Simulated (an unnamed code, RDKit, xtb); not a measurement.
**CH9FOSi3: which of the isomers drawn lies lowest?**

A sample of isomers of CH9FOSi3 is drawn. Aim: find which of them has the lowest free energy at 298.15 K, then its properties. The sample is small against all isomers, and the most stable one of this formula need not be in it.

The funnel: GFN2-xTB relaxations, single points with a density functional, relaxations at PBE0-D3(BJ)/def2-SVP, harmonic vibrations (at GFN2-xTB), and a last energy at a higher level. All values are calculated.

**1. Drawing up candidates**

Isomers were taken from a list of plausible structures; this is a sample, not all of them. That gives 9 candidates.

| label | SMILES | spin |
| --- | --- | --- |
| c141 | C[Si@@H](O)[Si@H](F)[SiH3] | singlet |
| c312 | F[SiH2]C[SiH2]O[SiH3] | singlet |
| c372 | O[SiH2][C@@H]([SiH3])[SiH2]F | singlet |
| c418 | C[SiH2][SiH2]O[SiH2]F | singlet |
| c446 | FC[SiH2][SiH2]O[SiH3] | singlet |
| c521 | C[SiH2]O[SiH2][SiH2]F | singlet |
| c718 | FC[SiH2]O[SiH2][SiH3] | singlet |
| c800 | CO[SiH2][Si@H](F)[SiH3] | singlet |
| c866 | C[SiH2]O[Si@H](F)[SiH3] | singlet |

Candidates are built by distance geometry, with a force field where one applies, in up to four conformers (letters a to d).

**2. Cheap relaxation of all starts**

All 34 starts are relaxed the same way. One of them, c446d (taken from a list of plausible isomers, embedded by distance geometry and MMFF94), in full:

Contents of start.xyz:

```xyz
15
c446d
C      1.484736    -2.933027     0.899559
F      0.382937    -3.794947     0.682156
O     -0.497183     0.406727     0.779568
Si     1.628264    -1.825863    -0.475697
Si    -0.328604    -0.516735    -0.637974
Si     0.250062     1.690847     1.494954
H      1.255783    -2.420444     1.877248
H      2.352793    -3.565167     1.070789
H      1.861992    -2.570363    -1.787336
H      2.827849    -0.891515    -0.293239
H     -1.484128    -1.379975    -0.831371
H     -0.218060     0.373545    -1.832657
H      0.422888     2.809045     0.612173
H     -0.520965     2.037350     2.657345
H      1.646911     1.197376     1.914028
```

On the command line:

```bash
$ xtb start.xyz --gfn 2 --opt
```

Output (excerpt; [...] marks lines left out):

```text
* xtb version 6.7.1
[...]
          :  # basis functions                  51          :
[...]
          :  # electrons                        38          :
[...]
          :  Hamiltonian                  GFN2-xTB          :
[...]
          :  net charge                          0          :
          :  unpaired electrons                  0          :
[...]
   *** convergence criteria satisfied after 14 iterations ***
[...]
   *** GEOMETRY OPTIMIZATION CONVERGED AFTER 72 ITERATIONS ***
[...]
   *** convergence criteria satisfied after 3 iterations ***
[...]
         ::                     SUMMARY                     ::
         :::::::::::::::::::::::::::::::::::::::::::::::::::::
         :: total energy             -20.813146669706 Eh    ::
         :: gradient norm              0.000628999623 Eh/a0 ::
         :: HOMO-LUMO gap              4.249254437933 eV    ::
         ::.................................................::
         :: SCC energy               -20.961924581046 Eh    ::
         :: -> isotropic ES            0.070930315219 Eh    ::
         :: -> anisotropic ES         -0.002190547995 Eh    ::
         :: -> anisotropic XC         -0.004416671077 Eh    ::
         :: -> dispersion             -0.010409500663 Eh    ::
         :: repulsion energy           0.148777911340 Eh    ::
         :: add. restraining           0.000000000000 Eh    ::
         :: total charge               0.000000000000 e     ::
         :::::::::::::::::::::::::::::::::::::::::::::::::::::
[...]
        19        2.0000           -0.3742219             -10.1831 (HOMO)
        20                         -0.2180647              -5.9338 (LUMO)
[...]
     #   Z          covCN         q      C6AA      α(0)
     1   6          3.502    -0.015    22.462     7.029
     2   9          0.791    -0.287    12.176     4.122
     3   8          1.540    -0.481    22.577     6.410
     4  14          3.653     0.385   100.378    19.207
     5  14          3.591     0.464    99.141    19.132
     6  14          3.570     0.513    98.277    19.070
     7   1          0.924     0.023     2.685     2.563
     8   1          0.924     0.028     2.616     2.529
     9   1          0.915    -0.077     4.833     3.439
    10   1          0.915    -0.088     5.169     3.556
    11   1          0.916    -0.092     5.280     3.594
    12   1          0.918    -0.079     4.888     3.458
    13   1          0.919    -0.095     5.393     3.632
    14   1          0.919    -0.094     5.374     3.626
[...]
     #   Z sym  total        # sym  WBO       # sym  WBO       # sym  WBO
 ---------------------------------------------------------------------------
     1   6      3.830 --     8      0.989     7      0.987     2      0.934
                             4      0.844
     2   9      0.977 --     1      0.934
     3   8      2.310 --     6      1.099     5      1.073
     4  14      3.573 --     9      0.897    10      0.892     1      0.844
                             5      0.826
     5  14      3.825 --     3      1.073    12      0.885    11      0.883
                             4      0.826
     6  14      3.836 --     3      1.099    14      0.893    13      0.893
                            15      0.892
     7   1      0.999 --     1      0.987
     8   1      0.999 --     1      0.989
     9   1      0.994 --     4      0.897
[...]
molecular dipole:
                 x           y           z       tot (Debye)
 q only:        0.478       0.736       0.529
   full:        0.353       0.515       0.570       2.149
molecular quadrupole (traceless):
[...]
          | TOTAL ENERGY              -20.813146669706 Eh   |
          | GRADIENT NORM               0.000628999623 Eh/α |
          | HOMO-LUMO GAP               4.249254437933 eV   |
           -------------------------------------------------
[...]
```

**3. Distinct minima at GFN2-xTB**

34 of the 34 relaxations converged; 3 ended on a minimum already found. 31 distinct structures remain, the lowest 22 here:

| label | start | SMILES after | spin | energy (kcal/mol) |
| --- | --- | --- | --- | --- |
| c312c | drawn | F[SiH2]C[SiH2]O[SiH3] | singlet | 0.0 |
| c312d | drawn | F[SiH2]C[SiH2]O[SiH3] | singlet | 0.7 |
| c312b | drawn | F[SiH2]C[SiH2]O[SiH3] | singlet | 0.7 |
| c312a | drawn | F[SiH2]C[SiH2]O[SiH3] | singlet | 1.7 |
| c521b | drawn | C[SiH2]O[SiH2][SiH2]F | singlet | 5.0 |
| c418c | drawn | C[SiH2][SiH2]O[SiH2]F | singlet | 5.2 |
| c521c | drawn | C[SiH2]O[SiH2][SiH2]F | singlet | 5.3 |
| c418b | drawn | C[SiH2][SiH2]O[SiH2]F | singlet | 5.6 |
| c418a | drawn | C[SiH2][SiH2]O[SiH2]F | singlet | 5.6 |
| c418d | drawn | C[SiH2][SiH2]O[SiH2]F | singlet | 6.1 |
| c521d | drawn | C[SiH2]O[SiH2][SiH2]F | singlet | 6.2 |
| c866d | drawn | C[SiH2]O[Si@H](F)[SiH3] | singlet | 6.8 |
| c521a | drawn | C[SiH2]O[SiH2][SiH2]F | singlet | 7.0 |
| c866a | drawn | C[SiH2]O[Si@H](F)[SiH3] | singlet | 7.1 |
| c866b | drawn | C[SiH2]O[Si@H](F)[SiH3] | singlet | 7.1 |
| c866c | drawn | C[SiH2]O[Si@H](F)[SiH3] | singlet | 7.2 |
| c372a | drawn | O[SiH2][C@@H]([SiH3])[SiH2]F | singlet | 41.8 |
| c372c | drawn | O[SiH2][C@@H]([SiH3])[SiH2]F | singlet | 43.3 |
| c372d | drawn | O[SiH2][C@@H]([SiH3])[SiH2]F | singlet | 43.4 |
| c372b | drawn | O[SiH2][C@@H]([SiH3])[SiH2]F | singlet | 43.6 |
| c446d | drawn | FC[SiH2][SiH2]O[SiH3] | singlet | 51.1 |
| c446b | drawn | FC[SiH2][SiH2]O[SiH3] | singlet | 51.1 |

**4. Screening with a density functional**

A choice of the minima (the low ones first, few conformers of a pattern, up to a cap) and the lowest that fell apart get a single point at r2SCAN-D4/def2-SVP on the tight-binding geometry, and one at HF/STO-3G for comparison. The lowest singlets are also tried as triplets at the same geometry (label ending in t). Within 30 kcal/mol but not screened, among others: c312b, c312a, c418a, c418d, c521d, c521a, c866b, c866c. The first, c312c:

Contents of input.yaml:

```yaml
crystal:
  periodic: [false, false, false]
  atoms:
    - {symbol: C, position_ang: [-1.435156, 1.286949, 0.294127]}
    - {symbol: F, position_ang: [0.646518, 1.134314, -1.622646]}
    - {symbol: O, position_ang: [-2.185748, -0.840488, 2.089754]}
    - {symbol: Si, position_ang: [0.230220, 0.532213, -0.178085]}
    - {symbol: Si, position_ang: [-2.068504, 0.772618, 2.006560]}
    - {symbol: Si, position_ang: [-2.035866, -2.409166, 1.719970]}
    - {symbol: H, position_ang: [0.185342, -0.905404, -0.404716]}
    - {symbol: H, position_ang: [1.315667, 0.957569, 0.697213]}
    - {symbol: H, position_ang: [-2.175860, 1.008850, -0.457490]}
    - {symbol: H, position_ang: [-1.363936, 2.374094, 0.258786]}
    - {symbol: H, position_ang: [-3.424301, 1.267163, 2.249008]}
    - {symbol: H, position_ang: [-1.130558, 1.158897, 3.060930]}
    - {symbol: H, position_ang: [-0.633783, -2.773105, 1.924077]}
    - {symbol: H, position_ang: [-2.437041, -2.590876, 0.324675]}
    - {symbol: H, position_ang: [-2.936374, -3.094375, 2.643409]}
basis:
  gaussian: {orbitals: def2-SVP}
hamiltonian: {xc: r2scan, dispersion: d4}
scf: {lower_state_search: "off"}
```

On the command line:

```bash
$ dft run input.yaml --threads 4 --pin off --max-ram 7830MiB --events-out events.jsonl --progress --plain --runs-dir runs
```

Output (excerpt; [...] marks lines left out):

```text
Warning: RAYON_NUM_THREADS=4 ignored (pool sized by the plan → 4); use --threads N
Functional definition: r2SCAN
  name "r2SCAN"
[...]
1559 factors; their error is unknown
[...]
mean field -29566.99512657 eV, -1086.5670296723 hartree, gradient 6.2e-6 eV, S^2 0.000000; 0 other end points of the search recorded, 0 dependent functions left out
reference -29566.99513951 eV, -1086.5670301479 hartree; 37, 37 occupied and 104, 104 virtual orbitals, 1559 factors
Total energy: -29567.09607328 eV, -1086.5707393957 hartree
Checks for a lower state left out: stability, starts, cluster_reference, orbital_swaps, neighbouring_geometries, increment
```

Run time: 2.4 s. Hardware: 4 threads of Arm Neoverse V1, shared host; peak memory 0.18 GiB.

Relative energies in kcal/mol, each column from its lowest structure that stays in one piece:

| label | SMILES | spin | GFN2-xTB | HF/STO-3G | r2SCAN-D4/def2-SVP |
| --- | --- | --- | --- | --- | --- |
| c866a | C[SiH2]O[Si@H](F)[SiH3] | singlet | 7.1 | 0.0 | 0.0 |
| c866d | C[SiH2]O[Si@H](F)[SiH3] | singlet | 6.8 | 0.1 | 0.1 |
| c418b | C[SiH2][SiH2]O[SiH2]F | singlet | 5.6 | 3.2 | 0.8 |
| c418c | C[SiH2][SiH2]O[SiH2]F | singlet | 5.2 | 3.6 | 2.6 |
| c312d | F[SiH2]C[SiH2]O[SiH3] | singlet | 0.7 | 8.6 | 3.2 |
| c312c | F[SiH2]C[SiH2]O[SiH3] | singlet | 0.0 | 8.7 | 3.2 |
| c521c | C[SiH2]O[SiH2][SiH2]F | singlet | 5.3 | 11.8 | 11.5 |
| c521b | C[SiH2]O[SiH2][SiH2]F | singlet | 5.0 | 10.6 | 11.7 |
| c418bt | C[SiH2][SiH2]O[SiH2]F | triplet | – | – | 129.1 |
| c866at | C[SiH2]O[Si@H](F)[SiH3] | triplet | – | – | 131.0 |

Measured from c866a, GFN2-xTB misplaces c521b by 14 kcal/mol against r2SCAN-D4/def2-SVP, so minima dropped on its energies alone could hide the lowest isomer.

**5. Relaxing the best candidates**

4 candidates are relaxed at PBE0-D3(BJ)/def2-SVP (chosen among the lowest in one piece, one conformer a pattern). The first, c866a:

Contents of input.yaml:

```yaml
crystal:
  periodic: [false, false, false]
  atoms:
    - {symbol: C, position_ang: [0.700617, 0.546910, 2.588738]}
    - {symbol: F, position_ang: [1.463110, -0.989217, -0.879433]}
    - {symbol: O, position_ang: [-0.652404, -1.047009, 0.591957]}
    - {symbol: Si, position_ang: [-0.935670, -0.068741, 1.861199]}
    - {symbol: Si, position_ang: [-0.058968, -1.537347, -0.826466]}
    - {symbol: Si, position_ang: [-1.249092, -0.611052, -2.554034]}
    - {symbol: H, position_ang: [1.273545, -0.268235, 3.024132]}
    - {symbol: H, position_ang: [1.322481, 1.005927, 1.823819]}
    - {symbol: H, position_ang: [0.532719, 1.284565, 3.367947]}
    - {symbol: H, position_ang: [-1.741222, 1.041424, 1.343533]}
    - {symbol: H, position_ang: [-1.681175, -0.924520, 2.782470]}
    - {symbol: H, position_ang: [0.131284, -2.972365, -0.660717]}
    - {symbol: H, position_ang: [-2.620925, -1.130739, -2.610288]}
    - {symbol: H, position_ang: [-1.362829, 0.853434, -2.493718]}
    - {symbol: H, position_ang: [-0.628776, -0.924886, -3.847272]}
basis:
  gaussian:
    orbitals: def2-SVP
relax:
  f_tol: 0.006
hamiltonian:
  xc: {name: PBE0}
  dispersion: d3bj
scf:
  lower_state_search: off
```

On the command line:

```bash
$ dft run input.yaml --threads 4 --pin off --max-ram 7830MiB --events-out events.jsonl --progress --plain --runs-dir runs
```

Output (excerpt; [...] marks lines left out):

```text
Warning: RAYON_NUM_THREADS=4 ignored (pool sized by the plan → 4); use --threads N
[...]
Functional definition: PBE0
  name "PBE0"
[...]
1444 factors; integrals over basis functions are off by at most 6.4e-4 eV
[...]
mean field -29555.93486674 eV, -1086.1605726206 hartree, gradient 2.1e-6 eV, S^2 0.000000; 0 other end points of the search recorded, 0 dependent functions left out
[...]
reference -29555.93490265 eV, -1086.1605739401 hartree; 37, 37 occupied and 104, 104 virtual orbitals, 1444 factors
relax step   1: F+E_penalty+E_count = -29556.25590295 eV  Δ(F+E_penalty+E_count) = +0.000e0 eV  max|allowed force component| = 8.170e-1 eV/Å  Δτ_max = 0.0000 Å  (14 SCF iters, accepted)
[...]
relax step   5: F+E_penalty+E_count = -29556.51323748 eV  Δ(F+E_penalty+E_count) = -4.356e-3 eV  max|allowed force component| = 7.008e-2 eV/Å  Δτ_max = 0.0483 Å  (19 SCF iters, accepted)
[...]
Atom 6 at     1.208996    -0.276369     3.010997 Å, force    -0.001386     0.001555    -0.001646 eV/Å
Atom 7 at     1.311447     0.859057     1.642614 Å, force     0.001016     0.000956    -0.001134 eV/Å
Atom 8 at     0.527181     1.366045     3.167117 Å, force     0.000448    -0.001273    -0.000765 eV/Å
Atom 9 at    -1.706462     1.001575     1.137965 Å, force     0.000114     0.000218     0.000014 eV/Å
Atom 10 at    -1.807278    -0.674511     2.898730 Å, force    -0.001119    -0.000140     0.001025 eV/Å
Atom 11 at     0.225468    -3.048303    -0.921073 Å, force     0.001105    -0.002181    -0.000009 eV/Å
Atom 12 at    -2.616373    -1.155782    -2.486743 Å, force     0.000086     0.000539     0.000066 eV/Å
Atom 13 at    -1.344785     0.897030    -2.182992 Å, force    -0.000413     0.001901    -0.000542 eV/Å
Atom 14 at    -0.592841    -0.776110    -3.785925 Å, force    -0.001639     0.000696     0.000425 eV/Å
Dipole moment:    -0.082190     0.062200     0.103754 e Å
Checks for a lower state left out: stability, starts, cluster_reference, orbital_swaps, neighbouring_geometries, increment
```

Wall time 43 s (4 threads of Arm Neoverse V1, shared host); peak memory 0.32 GiB.

Energy change by step (eV): 0.0000, -0.2242, -0.2438, -0.2530, -0.2573, -0.2602, -0.2636, -0.2647, -0.2656, -0.2664, -0.2679, -0.2684, -0.2685, -0.2686, -0.2687, -0.2687, -0.2687.

After the run. Bond lengths: C1–Si4 1.864 Å, O3–Si4 1.675 Å, F2–Si5 1.632 Å, O3–Si5 1.644 Å, Si5–Si6 2.342 Å, C1–H7 1.101 Å, C1–H8 1.101 Å, C1–H9 1.101 Å, Si4–H10 1.497 Å, Si4–H11 1.490 Å, Si5–H12 1.487 Å, Si6–H13 1.495 Å, Si6–H14 1.495 Å, Si6–H15 1.495 Å. Some angles: C1–Si4–O3 109.6°, Si4–O3–Si5 140.9°, F2–Si5–O3 108.3°, F2–Si5–Si6 107.1°, O3–Si5–Si6 110.5°, C1–Si4–H10 110.7°, C1–Si4–H11 111.9°, O3–Si4–H10 108.5°, O3–Si4–H11 106.9°, Si4–C1–H7 110.7°.

**6. The relaxed candidates**

| label | spin | r2SCAN-D4/def2-SVP (kcal/mol) | PBE0-D3(BJ)/def2-SVP, relaxed (kcal/mol) | time |
| --- | --- | --- | --- | --- |
| c866a | singlet | 0.0 | 0.0 | 43 s |
| c418b | singlet | 0.8 | 0.3 | 87 s |
| c312d | singlet | 3.2 | 4.7 | 49 s |
| c521c | singlet | 11.5 | 9.0 | 2.1 min |

c866a: Bond lengths: C1–Si4 1.864 Å, O3–Si4 1.675 Å, F2–Si5 1.632 Å, O3–Si5 1.644 Å, Si5–Si6 2.342 Å, C1–H7 1.101 Å, C1–H8 1.101 Å, C1–H9 1.101 Å, Si4–H10 1.497 Å, Si4–H11 1.490 Å, Si5–H12 1.487 Å, Si6–H13 1.495 Å, Si6–H14 1.495 Å, Si6–H15 1.495 Å. Some angles: C1–Si4–O3 109.6°, Si4–O3–Si5 140.9°, F2–Si5–O3 108.3°, F2–Si5–Si6 107.1°, O3–Si5–Si6 110.5°, C1–Si4–H10 110.7°, C1–Si4–H11 111.9°, O3–Si4–H10 108.5°, O3–Si4–H11 106.9°, Si4–C1–H7 110.7°.

c418b: Bond lengths: C1–Si4 1.881 Å, O3–Si5 1.680 Å, Si4–Si5 2.349 Å, F2–Si6 1.630 Å, O3–Si6 1.634 Å, C1–H7 1.100 Å, C1–H8 1.101 Å, C1–H9 1.100 Å, Si4–H10 1.498 Å, Si4–H11 1.500 Å, Si5–H12 1.496 Å, Si5–H13 1.494 Å, Si6–H14 1.482 Å, Si6–H15 1.485 Å. Some angles: C1–Si4–Si5 111.5°, O3–Si5–Si4 110.2°, Si5–O3–Si6 144.5°, F2–Si6–O3 108.4°, C1–Si4–H10 110.8°, C1–Si4–H11 111.3°, Si5–Si4–H10 108.2°, Si5–Si4–H11 107.2°, Si4–C1–H7 109.3°, Si4–C1–H8 110.7°.

c312d: Bond lengths: C1–Si4 1.863 Å, F2–Si4 1.633 Å, C1–Si5 1.878 Å, O3–Si5 1.661 Å, O3–Si6 1.655 Å, Si4–H7 1.490 Å, Si4–H8 1.490 Å, C1–H9 1.105 Å, C1–H10 1.103 Å, Si5–H11 1.495 Å, Si5–H12 1.486 Å, Si6–H13 1.496 Å, Si6–H14 1.495 Å, Si6–H15 1.489 Å. Some angles: C1–Si4–F2 107.9°, Si4–C1–Si5 114.0°, C1–Si5–O3 110.1°, Si5–O3–Si6 145.9°, C1–Si4–H7 110.9°, C1–Si4–H8 112.6°, F2–Si4–H7 107.4°, F2–Si4–H8 107.5°, Si4–C1–H9 108.0°, Si4–C1–H10 110.3°.

c521c: Bond lengths: C1–Si4 1.862 Å, O3–Si4 1.665 Å, O3–Si5 1.663 Å, F2–Si6 1.635 Å, Si5–Si6 2.355 Å, C1–H7 1.102 Å, C1–H8 1.101 Å, C1–H9 1.101 Å, Si4–H10 1.502 Å, Si4–H11 1.493 Å, Si5–H12 1.495 Å, Si5–H13 1.493 Å, Si6–H14 1.493 Å, Si6–H15 1.494 Å. Some angles: C1–Si4–O3 109.7°, Si4–O3–Si5 141.2°, O3–Si5–Si6 109.6°, F2–Si6–Si5 107.0°, C1–Si4–H10 110.8°, C1–Si4–H11 111.0°, O3–Si4–H10 107.8°, O3–Si4–H11 109.2°, Si4–C1–H7 110.6°, Si4–C1–H8 110.5°.

**7. Harmonic analysis of the finalists**

The lowest few in one piece go on as finalists. In this search the thermal terms come from GFN2-xTB at its own nearest minimum. The first, c866a:

Contents of start.xyz:

```xyz
15
c866a
C      0.673999     0.522329     2.474704
F      1.483148    -0.877563    -0.758174
O     -0.685024    -1.324038     0.708124
Si    -0.956332    -0.100024     1.818664
Si     0.012730    -1.585760    -0.757256
Si    -1.241177    -0.569426    -2.454886
H      1.208996    -0.276369     3.010997
H      1.311447     0.859057     1.642614
H      0.527181     1.366045     3.167117
H     -1.706462     1.001575     1.137965
H     -1.807278    -0.674511     2.898730
H      0.225468    -3.048303    -0.921073
H     -2.616373    -1.155782    -2.486743
H     -1.344785     0.897030    -2.182992
H     -0.592841    -0.776110    -3.785925
```

On the command line:

```bash
$ xtb start.xyz --gfn 2 --ohess tight
```

Output (excerpt; [...] marks lines left out):

```text
* xtb version 6.7.1
[...]
          :  # basis functions                  51          :
[...]
          :  # electrons                        38          :
[...]
          :  Hamiltonian                  GFN2-xTB          :
[...]
          :  net charge                          0          :
          :  unpaired electrons                  0          :
[...]
   *** convergence criteria satisfied after 14 iterations ***
[...]
   *** GEOMETRY OPTIMIZATION CONVERGED AFTER 23 ITERATIONS ***
[...]
   *** convergence criteria satisfied after 3 iterations ***
[...]
         ::                     SUMMARY                     ::
         :::::::::::::::::::::::::::::::::::::::::::::::::::::
         :: total energy             -20.883247140980 Eh    ::
         :: gradient norm              0.000255052459 Eh/a0 ::
         :: HOMO-LUMO gap              4.397382815776 eV    ::
         ::.................................................::
         :: SCC energy               -21.049188884762 Eh    ::
         :: -> isotropic ES            0.071252613271 Eh    ::
         :: -> anisotropic ES         -0.000121971278 Eh    ::
         :: -> anisotropic XC          0.002552878141 Eh    ::
         :: -> dispersion             -0.010636308129 Eh    ::
         :: repulsion energy           0.165941743782 Eh    ::
         :: add. restraining           0.000000000000 Eh    ::
         :: total charge              -0.000000000000 e     ::
         :::::::::::::::::::::::::::::::::::::::::::::::::::::
[...]
        19        2.0000           -0.3752685             -10.2116 (HOMO)
        20                         -0.2136677              -5.8142 (LUMO)
[...]
molecular dipole:
                 x           y           z       tot (Debye)
 q only:       -0.679       0.005      -0.122
   full:       -0.368       0.006       0.176       1.038
molecular quadrupole (traceless):
[...]
          | TOTAL ENERGY              -20.883247140995 Eh   |
          | TOTAL ENTHALPY            -20.778384888527 Eh   |
          | TOTAL FREE ENERGY         -20.829373243318 Eh   |
          | GRADIENT NORM               0.000255263587 Eh/α |
[...]
```

**8. Zero-point energy and free-energy terms**

As xtb prints them, at 298.15 K, with its own treatment of low modes:

| label | SMILES | spin | lowest mode (cm⁻¹) | zero-point (kcal/mol) | G − E (kcal/mol) |
| --- | --- | --- | --- | --- | --- |
| c866a | C[SiH2]O[Si@H](F)[SiH3] | singlet | 8i | 57.8 | 33.8 |
| c418b | C[SiH2][SiH2]O[SiH2]F | singlet | 15 | 58.2 | 34.6 |
| c312d | F[SiH2]C[SiH2]O[SiH3] | singlet | 21i | 56.5 | 33.2 |
| c521c | C[SiH2]O[SiH2][SiH2]F | singlet | 16 | 58.0 | 34.4 |

c866a, c312d keep an imaginary mode, a small one that points to a nearly free motion; the harmonic terms are rough for it.

[end of part 1 of 2]
